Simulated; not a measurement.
# Mg started in the widest void in zincblende AlN, 65 atoms, charge +2, part 2 of 2

PAW. Earlier steps stand in the parts before.

### 5 Single point with HSE06

Contents of in.yaml:

```yaml
crystal:
  lattice:
    - [8.755444, 0.000000, 0.000000]
    - [0.000000, 8.755444, 0.000000]
    - [0.000000, 0.000000, 8.755444]
  atoms:
    - { symbol: Al, position: [0.999147, 0.999363, 0.998242] }
    - { symbol: Al, position: [0.000715, 0.000931, 0.500643] }
    - { symbol: Al, position: [0.994569, 0.499876, 0.993980] }
    - { symbol: Al, position: [0.998366, 0.501347, 0.503262] }
    - { symbol: Al, position: [0.499661, 0.994783, 0.993978] }
    - { symbol: Al, position: [0.501132, 0.998586, 0.503261] }
    - { symbol: Al, position: [0.499407, 0.499622, 0.996762] }
    - { symbol: Al, position: [0.513648, 0.513914, 0.542069] }
    - { symbol: Al, position: [0.245897, 0.246114, 0.997289] }
    - { symbol: Al, position: [0.247632, 0.247850, 0.502272] }
    - { symbol: Al, position: [0.249199, 0.754845, 0.995377] }
    - { symbol: Al, position: [0.246142, 0.752774, 0.503957] }
    - { symbol: Al, position: [0.754631, 0.249415, 0.995375] }
    - { symbol: Al, position: [0.752553, 0.246362, 0.503954] }
    - { symbol: Al, position: [0.748562, 0.748775, 0.001570] }
    - { symbol: Al, position: [0.754839, 0.755054, 0.500823] }
    - { symbol: Al, position: [0.246653, 0.998415, 0.248788] }
    - { symbol: Al, position: [0.249293, 0.000848, 0.749335] }
    - { symbol: Al, position: [0.208231, 0.512672, 0.236331] }
    - { symbol: Al, position: [0.246874, 0.501387, 0.751633] }
    - { symbol: Al, position: [0.755864, 0.994910, 0.250317] }
    - { symbol: Al, position: [0.751750, 0.999545, 0.750707] }
    - { symbol: Al, position: [0.753501, 0.499726, 0.250642] }
    - { symbol: Al, position: [0.756060, 0.499973, 0.755622] }
    - { symbol: Al, position: [0.998198, 0.246869, 0.248788] }
    - { symbol: Al, position: [0.000632, 0.249509, 0.749334] }
    - { symbol: Al, position: [0.994696, 0.756077, 0.250317] }
    - { symbol: Al, position: [0.999327, 0.751965, 0.750708] }
    - { symbol: Al, position: [0.512455, 0.208439, 0.236318] }
    - { symbol: Al, position: [0.501172, 0.247096, 0.751629] }
    - { symbol: Al, position: [0.499514, 0.753716, 0.250641] }
    - { symbol: Al, position: [0.499759, 0.756282, 0.755628] }
    - { symbol: N, position: [0.123544, 0.123760, 0.125052] }
    - { symbol: N, position: [0.126096, 0.126311, 0.624284] }
    - { symbol: N, position: [0.111295, 0.637554, 0.112762] }
    - { symbol: N, position: [0.123695, 0.625376, 0.626691] }
    - { symbol: N, position: [0.637344, 0.111504, 0.112757] }
    - { symbol: N, position: [0.625160, 0.123912, 0.626691] }
    - { symbol: N, position: [0.621318, 0.621534, 0.129086] }
    - { symbol: N, position: [0.637937, 0.638156, 0.639505] }
    - { symbol: N, position: [0.370946, 0.371162, 0.121890] }
    - { symbol: N, position: [0.376259, 0.376479, 0.624833] }
    - { symbol: N, position: [0.374683, 0.876043, 0.124702] }
    - { symbol: N, position: [0.375066, 0.875302, 0.626159] }
    - { symbol: N, position: [0.875829, 0.374898, 0.124700] }
    - { symbol: N, position: [0.875086, 0.375281, 0.626160] }
    - { symbol: N, position: [0.874422, 0.874635, 0.123185] }
    - { symbol: N, position: [0.877719, 0.877935, 0.625374] }
    - { symbol: N, position: [0.375955, 0.125458, 0.374177] }
    - { symbol: N, position: [0.375054, 0.124543, 0.875171] }
    - { symbol: N, position: [0.371455, 0.628916, 0.379218] }
    - { symbol: N, position: [0.374687, 0.625756, 0.874694] }
    - { symbol: N, position: [0.875085, 0.124555, 0.375383] }
    - { symbol: N, position: [0.877573, 0.125217, 0.872744] }
    - { symbol: N, position: [0.875844, 0.625807, 0.375834] }
    - { symbol: N, position: [0.874515, 0.627609, 0.875948] }
    - { symbol: N, position: [0.125239, 0.376170, 0.374179] }
    - { symbol: N, position: [0.124326, 0.375269, 0.875172] }
    - { symbol: N, position: [0.124342, 0.875299, 0.375383] }
    - { symbol: N, position: [0.125003, 0.877787, 0.872745] }
    - { symbol: N, position: [0.628713, 0.371665, 0.379207] }
    - { symbol: N, position: [0.625540, 0.374902, 0.874696] }
    - { symbol: N, position: [0.625591, 0.876059, 0.375834] }
    - { symbol: N, position: [0.627397, 0.874731, 0.875949] }
    - { symbol: Mg, position: [0.429511, 0.429711, 0.321176] }
  symmetry: { detect: false }
kpoints:
  mp_grid: { grid: [1, 1, 1], shift: [0.25, 0.25, 0.25] }
hamiltonian:
  xc: hse06
total_charge: 2
scf:
  occupations: { method: fermi_dirac, width: 0.01 }
output:
  forces: true
  eigenvalues: true
  populations: true
  charged_corrections: { epsilon: 8.5 }
  eigenstates: { kpoints: [[0.25, 0.25, 0.25]], e_range: [-6.0, 6.0], localisation: true }
```

Started as:

```sh
dft run in.yaml --threads 8 --pin off --max-ram 118750MiB --runs-dir r --events-out ev --progress --plain --backend cuda --devices 0, --max-vram 170GiB
```

From the report of the run (the log itself wasn't saved):

| item | value |
| --- | --- |
| plane waves | 13205 |
| k points | 1 |
| bands | 197 |
| electrons | 264 |
| SCF iterations | 15 |
| outer exchange loops | 2 |
| free energy (eV) | -31525.2236 |
| E at zero smearing (eV) | -31525.2236 |
| Fermi energy (eV) | 8.821 |
| largest force (eV/Å) | 0.256 on atom 40 |
| monopole term (eV) | 1.098 |

Run time: 7.8 s. Hardware: 1 × NVIDIA GB200 with 8 threads of Arm Neoverse-V2, shared host; peak host memory 2.5 GiB.

Spacing of the frontier levels at the single k point (¼, ¼, ¼): 5.38 eV (6.128 to 11.512 eV).

Frontier states and how far they spread:

| level (eV) | spin | filling | atoms sharing it | main element | its share | largest atom |
| --- | --- | --- | --- | --- | --- | --- |
| -0.16 | both | 2.00 | 33.4 | N | 0.85 | – |
| -0.16 | both | 2.00 | 35.0 | N | 0.85 | – |
| -0.14 | both | 2.00 | 31.3 | N | 0.85 | – |
| -0.01 | both | 2.00 | 37.2 | N | 0.86 | – |
| 0.00 | both | 2.00 | 38.9 | N | 0.86 | – |
| 5.38 | both | 0.00 | 53.1 | Al | 0.63 | – |
| 5.42 | both | 0.00 | 53.9 | Al | 0.63 | – |
| 5.45 | both | 0.00 | 58.5 | Al | 0.61 | – |

### 6 What came out

The summary covers parts 1 to 2.

```
                   level         time  top filled to lowest empty (eV)
      PBEsol, relaxation  3.4 s (GPU)                             4.00
                   HSE06  7.9 s (GPU)                             5.39
HSE06, at the band's top  7.8 s (GPU)                             5.38
```

```
                   quantity                             value
                 relaxation  5 recorded steps, 8.06 eV gained
              largest shift                     0.32 Å (Al10)
barrier forwards, backwards                     0.96, 2.17 eV
                       jump                      Mg by 1.89 Å
            band iterations                                 5
    top less start by HSE06                           1.00 eV
```

**In words.** The relaxation lowers the energy by 8.06 eV; the largest shift is 0.32 Å (Al10). The PBEsol barrier is 0.96 eV forwards and 2.17 eV back, about 37 times kT at 300 K, without charge corrections. The cell's size and k points aren't converged for it. The top is a first-order saddle. On the same two geometries HSE06 gives 1.00 eV. At the same k points, PBEsol gives a spacing 1.39 eV smaller than the 5.39 eV of HSE06. In a defect cell this spacing can involve defect levels, so it need not be the gap.
